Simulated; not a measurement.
# TaTe3: a trial structure relaxed

Where does TaTe3 go from the start given, Ni3Sn (D0_19) type (P6_3/mmc, No. 194)?

Computed with an electronic-structure code (DFT PBE, scalar-relativistic, plane waves, PAW, unless a step's input says otherwise).

## Step 1: Starting point

Symmetry: P6_3/mmc, No. 194, hexagonal system. Conventional cell: a = 6.957 Å, b = 6.957 Å, c = 5.584 Å, α = 90.00°, β = 90.00°, γ = 120.00°. Around Ta (site symmetry -6m2) lie 12 Te at 3.44 to 3.48 Å. Te (site symmetry mm2) is surrounded by 4 Ta at 3.44 to 3.48 Å and 8 Te at 3.44 to 3.49 Å.

Coordinates:

```cif
data_structure
_symmetry_space_group_name_H-M 'P6_3/mmc'
_symmetry_Int_Tables_number 194
_cell_length_a 6.9568
_cell_length_b 6.9568
_cell_length_c 5.5839
_cell_angle_alpha 90.000
_cell_angle_beta 90.000
_cell_angle_gamma 120.000
_cell_volume 234.04
loop_
_atom_site_label
_atom_site_type_symbol
_atom_site_symmetry_multiplicity
_atom_site_Wyckoff_symbol
_atom_site_fract_x
_atom_site_fract_y
_atom_site_fract_z
_atom_site_occupancy
Ta1 Ta 2 c 0.33333 0.66667 0.25000 1
Te1 Te 6 h 0.83300 0.66600 0.25000 1
```

This is candidate A: Ni3Sn (D0_19) type (P6_3/mmc, No. 194).

## Step 2: A first look at the start (candidate A)

The input, input.yaml:

```yaml
crystal:
  lattice:
    - [6.9568019358, 0.0, 0.0]
    - [-3.4784009679, 6.0247672055, 0.0]
    - [0.0, 0.0, 5.5839069345]
  atoms:
    - { symbol: Ta, position: [0.3333333333, 0.6666666667, 0.25] }
    - { symbol: Ta, position: [0.6666666667, 0.3333333333, 0.75] }
    - { symbol: Te, position: [0.833, 0.666, 0.25] }
    - { symbol: Te, position: [0.167, 0.833, 0.75] }
    - { symbol: Te, position: [0.334, 0.167, 0.25] }
    - { symbol: Te, position: [0.167, 0.334, 0.75] }
    - { symbol: Te, position: [0.833, 0.167, 0.25] }
    - { symbol: Te, position: [0.666, 0.833, 0.75] }
basis:
  ecutwfc: 420
kpoints:
  mp_grid: { grid: [3, 3, 4] }
hamiltonian:
  xc: pbe
scf:
  occupations: { method: gaussian, width: 0.1 }
  lower_state_search: "off"
output:
  forces: true
  stress: true
  eigenvalues: true
```

Command:

```console
$ dft run input.yaml --threads 1 --pin off --max-ram 2560MiB --backend cpu --events-out ev --progress --plain --runs-dir out
```

The log of the run, cut to the lines that bear on the results:

```text
Warning: RAYON_NUM_THREADS=1 ignored (pool sized by the plan → 1); use --threads N
[...]
Pseudopotentials: kind: paw
Pseudopotential: Ta, paw, valence charge 13, recommended cutoff 420 eV (normal), Ta.paw
Pseudopotential: Te, paw, valence charge 16, recommended cutoff 420 eV (normal), Te.paw
Functional definition: PBE
[...]
Crystal: 8 atoms, lattice volume = 234.039 Å³
Basis set: ecut = 420 eV, 4525 PW (Γ), exchange–correlation on 96×96×80 points (8 copies of the dense FFT grid, shifted against one another)
Bands: 74, of which v1, the nominal top of the filled ones, is band 61 counted from 1 (60 counted from 0)
Symmetry: 24 space group operations
Space group: P63/mmc (ITA 194), of the structure as read, at distance tolerance 6.2e-5 Å
[...]
Entropy (-TS):   -0.071015 eV (-8.877 meV/atom)
Fermi energy:    11.046913 eV
[...]
--- Forces (eV/Å), atoms counted from 1 ---
  atom   1  Ta    -0.00000000     0.00000000     0.00000000
  atom   2  Ta    -0.00000000    -0.00000000     0.00000000
  atom   3  Te     0.00000000    -1.57455165     0.00000000
  atom   4  Te     1.36360173    -0.78727583     0.00000000
  atom   5  Te     1.36360173     0.78727583     0.00000000
  atom   6  Te     0.00000000     1.57455165     0.00000000
  atom   7  Te    -1.36360173     0.78727583     0.00000000
  atom   8  Te    -1.36360173    -0.78727583     0.00000000
[...]
--- Stress (GPa, compression-positive) ---
       -8.621725      -0.000000       0.000000
        0.000000      -8.621725      -0.000000
        0.000000      -0.000000     -11.306408
  P = ⅓ Tr σ = -9.5166 GPa (-95.166 kbar)
--- Band table (eV; the first three rows and the last of 9) ---
[...]
```

Wall time 7 s (1 thread of Arm Neoverse V2, shared host); peak memory 0.51 GiB.

From the probe: pressure -9.5 GPa, largest force 1.57 eV/Å, gap on this mesh none (metal). Stress or forces are large, so a loose relaxation on a coarse mesh comes first.

## Step 3: A loose first relaxation (candidate A)

Edit input.yaml of step 2 so:

```diff
@@ -27 +27,6 @@
   eigenvalues: true
+relax:
+  adjacent_minimum: "off"
+  f_tol: 0.04
+  max_steps: 70
+  cell: { stress_tol: 0.4 }
```

Command:

```console
$ dft run input.yaml --threads 1 --pin off --max-ram 2560MiB --backend cpu --events-out ev --progress --plain --runs-dir out
```

The log of the run:

```text
Warning: RAYON_NUM_THREADS=1 ignored (pool sized by the plan → 1); use --threads N
Engine: dft, aarch64-unknown-linux-gnu
[... 4 set-up lines as earlier in the session ...]
  parameter kappa = 0.804
  parameter beta = 0.06672455060314922
  exchange = pbe_x(kappa = kappa, mu = beta*pi^2/3)
  correlation = pbe_c(beta = beta)
Crystal: 8 atoms, lattice volume = 234.039 Å³
Basis set: ecut = 420 eV, 4525 PW (Γ), exchange–correlation on 96×96×80 points (8 copies of the dense FFT grid, shifted against one another)
Bands: 74, of which v1, the nominal top of the filled ones, is band 61 counted from 1 (60 counted from 0)
[... 2 set-up lines as earlier in the session ...]
k-points: 9 of 36
Non-local potential: Ta, projectors of the file, l = 0: 3, l = 1: 2, l = 2: 2, l = 3: 1
Non-local potential: Te, projectors of the file, l = 0: 2, l = 1: 2, l = 2: 2, l = 3: 2
PAW form: soft (Blöchl's): semilocal exchange-correlation on the pseudo side does not see the compensation charge
PAW one-centre angular grid: Ta, 590 points (default); XC on 64 Gauss nodes
PAW one-centre angular grid: Te, 590 points (default); XC on 64 Gauss nodes
Initial density: superposition of atomic densities (neutral atoms: chi_scale 0, normalization atom), corrected by the library's trained network
Initial wavefunctions: pseudopotential atomic-orbital guess
Functional: x = pbe(κ = 0.804, μ = 0.2195149727645171), c = pbe(β = 0.06672455060314922)
SCF iter   1: F=—  HF=-61737.666449 eV  |F-HF|=—  |Δ(HF+E_count)|=         —  Δρ=6.56e-3  dr2=3.61e-1  ethr=1.77e-3  ⟨swp⟩=6.7  Hψ=2579  notcnv=0
preconditioner: auto → Kerker (q_TF=auto, 2.448 Å⁻¹)  [metal: Δε(μ)=0.033 eV  Ē_g=6.061 eV  σ=0.100 eV  W_gap=0.18  n_scr=58 (ndim 8)  ℏωp=16.5 eV  f_vac=0.000  D(μ)=14.76/eV (n_scr^D=150)]
SCF iter   2: F=—  HF=-61737.648037 eV  |F-HF|=—  |Δ(HF+E_count)|=   1.84e-2  Δρ=3.61e-3  dr2=1.10e-1  ethr=2.96e-4  ⟨swp⟩=1.1  Hψ=775  notcnv=0
SCF iter   3: F=—  HF=-61737.641375 eV  |F-HF|=—  |Δ(HF+E_count)|=   6.66e-3  Δρ=3.62e-4  dr2=5.01e-4  ethr=9.05e-5  ⟨swp⟩=2.0  Hψ=677  notcnv=0
SCF iter   4: F=—  HF=-61737.641510 eV  |F-HF|=—  |Δ(HF+E_count)|=   1.35e-4  Δρ=1.37e-4  dr2=7.35e-5  ethr=4.11e-7  ⟨swp⟩=2.4  Hψ=1176  notcnv=0
SCF iter   5: F=—  HF=-61737.641432 eV  |F-HF|=—  |Δ(HF+E_count)|=   7.81e-5  Δρ=6.32e-5  dr2=1.80e-5  ethr=6.03e-8  ⟨swp⟩=3.0  Hψ=1249  notcnv=0
SCF iter   6: F=—  HF=-61737.641435 eV  |F-HF|=—  |Δ(HF+E_count)|=   3.33e-6  Δρ=1.82e-5  dr2=1.22e-6  ethr=1.47e-8  ⟨swp⟩=2.0  Hψ=816  notcnv=0
SCF iter   7: F=-61737.641436 eV  HF=-61737.641436 eV  |F-HF|=1.85e-8  |Δ(HF+E_count)|=   4.18e-7  Δρ=4.03e-6  dr2=7.06e-8  ethr=8.20e-11  ⟨swp⟩=10.3  Hψ=2804  notcnv=0
SCF 1 converged in 7 iterations: F = -61737.641436 eV  dr2 = 7.06e-8
relax step   1: F+E_penalty+E_count = -61737.64143578 eV  Δ(F+E_penalty+E_count) = +0.000e0 eV  max|allowed force component| = 1.575e0 eV/Å  Δτ_max = 0.0000 Å  P = -9.517 GPa  Ω = 234.039 Å³  (7 SCF iters, dr2 threshold 1.00e-7 eV, accepted)
[... from here on, the SCF cycles and remarks between the steps are left out ...]
relax step   2: F+E_penalty+E_count = -61739.84027699 eV  Δ(F+E_penalty+E_count) = -2.199e0 eV  max|allowed force component| = 1.673e-1 eV/Å  Δτ_max = 0.1578 Å  P = -3.009 GPa  Ω = 207.185 Å³  energy of the carried Pulay correction = +5.006e-3 eV  (7 SCF iters, dr2 threshold 8.00e-7 eV, accepted)
relax step   3: F+E_penalty+E_count = -61740.30259572 eV  Δ(F+E_penalty+E_count) = -4.623e-1 eV  max|allowed force component| = 1.542e-1 eV/Å  Δτ_max = 0.0308 Å  P = +1.204 GPa  Ω = 198.334 Å³  energy of the carried Pulay correction = +6.793e-3 eV  (6 SCF iters, dr2 threshold 8.00e-7 eV, accepted)
relax step   4: F+E_penalty+E_count = -61740.71077122 eV  Δ(F+E_penalty+E_count) = -4.082e-1 eV  max|allowed force component| = 1.890e-3 eV/Å  Δτ_max = 0.0138 Å  P = +2.722 GPa  Ω = 198.338 Å³  energy of the carried Pulay correction = +6.792e-3 eV  (7 SCF iters, dr2 threshold 8.00e-7 eV, accepted)
relax step   5: F+E_penalty+E_count = -61741.14072382 eV  Δ(F+E_penalty+E_count) = -4.300e-1 eV  max|allowed force component| = 3.166e-1 eV/Å  Δτ_max = 0.0538 Å  P = +3.095 GPa  Ω = 207.197 Å³  energy of the carried Pulay correction = +5.004e-3 eV  (7 SCF iters, dr2 threshold 8.00e-7 eV, accepted)
relax step   6: F+E_penalty+E_count = -61741.66574467 eV  Δ(F+E_penalty+E_count) = -5.250e-1 eV  max|allowed force component| = 1.510e-2 eV/Å  Δτ_max = 0.0023 Å  P = +1.487 GPa  Ω = 218.308 Å³  energy of the carried Pulay correction = +2.860e-3 eV  (6 SCF iters, dr2 threshold 8.00e-7 eV, accepted)
relax step   7: F+E_penalty+E_count = -61742.48167453 eV  Δ(F+E_penalty+E_count) = -8.159e-1 eV  max|allowed force component| = 8.258e-2 eV/Å  Δτ_max = 0.0237 Å  P = +2.499 GPa  Ω = 224.369 Å³  energy of the carried Pulay correction = +1.735e-3 eV  (7 SCF iters, dr2 threshold 8.00e-7 eV, accepted)
relax step   8: F+E_penalty+E_count = -61743.45534775 eV  Δ(F+E_penalty+E_count) = -9.737e-1 eV  max|allowed force component| = 2.046e-1 eV/Å  Δτ_max = 0.0155 Å  P = +2.632 GPa  Ω = 228.669 Å³  energy of the carried Pulay correction = +9.545e-4 eV  (6 SCF iters, dr2 threshold 8.00e-7 eV, accepted)
relax step   9: F+E_penalty+E_count = -61743.99439769 eV  Δ(F+E_penalty+E_count) = -5.390e-1 eV  max|allowed force component| = 1.202e-1 eV/Å  Δτ_max = 0.0113 Å  P = +0.073 GPa  Ω = 232.572 Å³  energy of the carried Pulay correction = +2.585e-4 eV  (6 SCF iters, dr2 threshold 8.00e-7 eV, accepted)
relax step  10: F+E_penalty+E_count = -61744.01442295 eV  Δ(F+E_penalty+E_count) = -2.003e-2 eV  max|allowed force component| = 5.530e-2 eV/Å  Δτ_max = 0.0154 Å  P = +0.355 GPa  Ω = 232.856 Å³  energy of the carried Pulay correction = +2.083e-4 eV  (6 SCF iters, dr2 threshold 8.00e-7 eV, accepted)
relax step  11: F+E_penalty+E_count = -61744.01358983 eV  Δ(F+E_penalty+E_count) = +8.331e-4 eV  max|allowed force component| = 1.155e-2 eV/Å  Δτ_max = 0.0016 Å  P = -0.350 GPa  Ω = 234.680 Å³  energy of the carried Pulay correction = -1.125e-4 eV  (6 SCF iters, dr2 threshold 4.51e-7 eV, rejected (line search))
relax step  12: F+E_penalty+E_count = -61744.01541481 eV  Δ(F+E_penalty+E_count) = -9.919e-4 eV  max|allowed force component| = 8.235e-3 eV/Å  Δτ_max = 0.0031 Å  P = +0.040 GPa  Ω = 233.206 Å³  energy of the carried Pulay correction = +1.466e-4 eV  (6 SCF iters, accepted)
relax step  13: F+E_penalty+E_count = -61744.51148384 eV  Δ(F+E_penalty+E_count) = -4.961e-1 eV  max|allowed force component| = 1.607e-2 eV/Å  Δτ_max = 0.0000 Å  P = +3.205 GPa  Ω = 233.206 Å³  stress off target by 4.69e0 GPa  SCF on the basis re-selected at this cell (its energy is not comparable with the rows above)  (7 SCF iters)
relax step  14: F+E_penalty+E_count = -61744.74750083 eV  Δ(F+E_penalty+E_count) = -2.360e-1 eV  max|allowed force component| = 6.950e-2 eV/Å  Δτ_max = 0.0325 Å  P = +2.664 GPa  Ω = 240.460 Å³  energy of the carried Pulay correction = -1.388e-3 eV  (6 SCF iters, dr2 threshold 8.00e-7 eV, accepted)
relax step  15: F+E_penalty+E_count = -61745.09923376 eV  Δ(F+E_penalty+E_count) = -3.517e-1 eV  max|allowed force component| = 1.815e-2 eV/Å  Δτ_max = 0.0264 Å  P = +2.696 GPa  Ω = 247.184 Å³  energy of the carried Pulay correction = -2.638e-3 eV  (6 SCF iters, dr2 threshold 8.00e-7 eV, accepted)
relax step  16: F+E_penalty+E_count = -61745.35137040 eV  Δ(F+E_penalty+E_count) = -2.521e-1 eV  max|allowed force component| = 4.538e-2 eV/Å  Δτ_max = 0.0457 Å  P = +1.444 GPa  Ω = 263.760 Å³  energy of the carried Pulay correction = -5.573e-3 eV  (6 SCF iters, dr2 threshold 8.00e-7 eV, accepted)
relax step  17: F+E_penalty+E_count = -61745.43262555 eV  Δ(F+E_penalty+E_count) = -8.126e-2 eV  max|allowed force component| = 2.076e-2 eV/Å  Δτ_max = 0.0484 Å  P = +0.134 GPa  Ω = 282.674 Å³  energy of the carried Pulay correction = -8.694e-3 eV  (6 SCF iters, dr2 threshold 8.00e-7 eV, accepted)
relax step  18: F+E_penalty+E_count = -61745.43457403 eV  Δ(F+E_penalty+E_count) = -1.948e-3 eV  max|allowed force component| = 5.792e-3 eV/Å  Δτ_max = 0.0026 Å  P = +0.006 GPa  Ω = 283.551 Å³  energy of the carried Pulay correction = -8.833e-3 eV  (5 SCF iters, dr2 threshold 6.93e-7 eV, accepted)
relax step  19: F+E_penalty+E_count = -61745.45698712 eV  Δ(F+E_penalty+E_count) = -2.241e-2 eV  max|allowed force component| = 4.999e-3 eV/Å  Δτ_max = 0.0000 Å  P = +0.135 GPa  Ω = 283.551 Å³  stress off target by 2.21e-1 GPa  SCF on the basis re-selected at this cell (its energy is not comparable with the rows above)  (6 SCF iters)
basis re-selected at this cell: Δ(F+E_penalty+E_count) = -2.241e-2 eV, ΔP = +0.128 GPa vs the last step (what re-selecting the basis moved, of the pressure what is left beyond the Pulay correction that the steps carried, after the strain that the cell walked since its last selection, with what the two solves' SCF thresholds leave and, on support functions, any second-order correction that the steps lacked; it is no measure of the basis error at this ecutwfc). The dense FFT grid was sized anew with the basis: this SCF ran on 72×72×24 points, the steps before it on 60×60×24, so part of this shift can come from that change (see relax.cell in the input reference). This SCF's stress stands 2.21e-1 GPa from its target on what of the cell is left free (relax.cell.stress_tol is 4.00e-1 GPa) and its largest allowed force component is 5.00e-3 eV/Å (relax.f_tol is 4.00e-2 eV/Å): within both
SCF converged after 6 iterations
Free energy (F): -61745.456987 eV
Harris-Foulkes:  -61745.456987 eV  (|F-HF|=1.75e-9)
Internal energy: -61745.435635 eV  (E = F + TS)
E sigma→0 (E₀):  -61745.446311 eV
Entropy (-TS):   -0.021352 eV (-2.669 meV/atom)
Fermi energy:    7.540283 eV
--- Per-component energies (eV) ---
  E_band       = -2154.389436
  E_kinetic    = 1811.621922
  E_local      = -12672.528096  (includes V_loc(G=0)·N_el)
  E_nonlocal   = -1831.745239
  E_hartree    = 7036.860105
  E_xc         = -1179.574161
  E_vxc        = -1028.631829  (∫ρ·V_xc dr)
  E_paw        = -44767.862692  (= ΣΔE_a)
  E_vpaw       = -2506.822972  (= ΣTr[D̂ρ^β])
  E_aug_tail   = -0.000842  (compensation charges beyond the density's cutoff)
  E_ewald      = -10142.206632
  E_smearing   = -0.021352  (= −TS)
  E_closure    = 0.000000  (closes the sum)
  Σ components = -61745.456987   (vs F -61745.456987, Δ=0.00e0)
--- Forces (eV/Å), atoms counted from 1 ---
  atom   1  Ta     0.00000000     0.00000000     0.00000000
  atom   2  Ta    -0.00000000    -0.00000000    -0.00000000
  atom   3  Te    -0.00000000     0.00499902    -0.00000000
  atom   4  Te    -0.00432928     0.00249951     0.00000000
  atom   5  Te    -0.00432928    -0.00249951     0.00000000
  atom   6  Te    -0.00000000    -0.00499902     0.00000000
  atom   7  Te     0.00432928    -0.00249951    -0.00000000
  atom   8  Te     0.00432928     0.00249951    -0.00000000
  max |Σ_I F_I| component: 2.17e-18 eV/Å
--- Stress (GPa, compression-positive) ---
        0.220730       0.000000       0.000000
        0.000000       0.220730      -0.000000
        0.000000      -0.000000      -0.037223
  P = ⅓ Tr σ = 0.1347 GPa (1.347 kbar)
--- Band table (eV; the first three rows and the last of 9) ---
  k-point 0: bands = ["-60.4080", "-60.4080", "-28.9107", "-28.9107", "-28.9105", "-28.9105", "-28.9063", "-28.9059", "-28.8911", "-28.8907", "-28.8907", "-28.8889", "-28.8889", "-28.8875", "-28.8544", "-28.8530", "-28.8329", "-28.8329", "-28.8323", "-28.8323", "-28.8274", "-28.8274", "-28.8250", "-28.8250", "-28.8223", "-28.8178", "-28.8095", "-28.8078", "-28.8067", "-28.8067", "-28.8058", "-28.8058", "-26.9753", "-26.9753", "-26.9752", "-26.9752", "-26.7418", "-26.7418", "-4.6257", "-3.9862", "-3.5559", "-3.5559", "-3.1958", "-3.1958", "2.3358", "3.5427", "4.0010", "4.0010", "4.8553", "4.8553", "5.0511", "6.0885", "6.0885", "6.3015", "6.3015", "6.9654", "6.9692", "6.9692", "7.0284", "7.0284", "7.5546", "8.5011", "8.5416", "9.1947", "9.5407", "9.5407", "10.4483", "10.4483", "11.5002", "11.5813", "11.5813", "11.9947", "12.0409", "12.0409"]
[... 3 lines left out ...]
--- Relaxed structure (17 steps of the walk, 16 accepted, 2 SCFs on fresh bases) ---
  F+E_penalty+E_count = -61745.45698712 eV   max|allowed force component| = 4.999e-3 eV/Å   (the final SCF, on the basis selected at the relaxed cell)
  cell:  # Å, volume = 283.5510 Å³
    - [9.761358305629399, 1.7972887546748098e-32, -7.971845282831817e-34]
    - [-4.880679152814699, 8.453584268117284, 2.7306825450574554e-34]
    - [-6.398635833872588e-34, -1.1633883334313789e-34, 3.4362133351062814]
  atoms:
    - { symbol: Ta, position: [0.3333333333333333, 0.6666666666666667, 0.25] }
    - { symbol: Ta, position: [0.6666666666666667, 0.33333333333333326, 0.75] }
    - { symbol: Te, position: [0.7952882331790074, 0.5905764663580149, 0.25] }
    - { symbol: Te, position: [0.20471176682099268, 0.7952882331790074, 0.75] }
    - { symbol: Te, position: [0.4094235336419852, 0.20471176682099257, 0.25] }
    - { symbol: Te, position: [0.20471176682099257, 0.40942353364198514, 0.75] }
    - { symbol: Te, position: [0.7952882331790075, 0.20471176682099257, 0.25] }
    - { symbol: Te, position: [0.5905764663580149, 0.7952882331790074, 0.75] }
```

Run time: 2.9 min. Hardware: 1 thread of Arm Neoverse V2, shared host; peak memory 0.6 GiB.

Step by step:

| step | energy from step 1 (eV/cell) | largest force component (eV/Å) | pressure (GPa) | volume (Å³) |
| --- | --- | --- | --- | --- |
| 1 | 0.0000 | 1.5746 | -9.52 | 234.04 |
| 2 | -2.1988 | 0.1673 | -3.01 | 207.18 |
| 3 | -2.6612 | 0.1542 | 1.20 | 198.33 |
| 4 | -3.0693 | 0.0019 | 2.72 | 198.34 |
| 5 | -3.4993 | 0.3166 | 3.10 | 207.20 |
| 6 | -4.0243 | 0.0151 | 1.49 | 218.31 |
| 7 | -4.8402 | 0.0826 | 2.50 | 224.37 |
| 8 | -5.8139 | 0.2046 | 2.63 | 228.67 |
| 9 | -6.3530 | 0.1202 | 0.07 | 232.57 |
| 10 | -6.3730 | 0.0553 | 0.36 | 232.86 |
| 11 | -6.3722 | 0.0115 | -0.35 | 234.68 |
| 12 | -6.3740 | 0.0082 | 0.04 | 233.21 |
| 13 | -6.8700 | 0.0161 | 3.21 | 233.21 |
| 14 | -7.1061 | 0.0695 | 2.66 | 240.46 |
| 15 | -7.4578 | 0.0182 | 2.70 | 247.18 |
| 16 | -7.7099 | 0.0454 | 1.44 | 263.76 |
| 17 | -7.7912 | 0.0208 | 0.13 | 282.67 |
| 18 | -7.7931 | 0.0058 | 0.01 | 283.55 |
| 19 | -7.8156 | 0.0050 | 0.13 | 283.55 |

Step 1 is the start. Steps 13, 19 each repeat the geometry before them on a plane-wave basis chosen anew, so the energy can jump there without any move. Step 11 was tried and not accepted.

|  | before | after | change |
| --- | --- | --- | --- |
| a (Å) | 6.957 | 9.761 | +40.3 % |
| b (Å) | 6.957 | 9.761 | +40.3 % |
| c (Å) | 5.584 | 3.436 | -38.5 % |
| volume (Å³/atom) | 29.25 | 35.44 | +21.2 % |
| shortest distance (Å) | 3.437 | 2.771 | -19.4 % |
| space group (0.01 Å) | P6_3/mmc | P6_3/mmc | same |

The end holds layers, chains or molecules that no bond joins, and this functional has no dispersion term, so the space between them comes out too large.

The run keeps the 24 symmetry operations of the start, so it could not have lowered the symmetry.

[end of part 1 of 3]
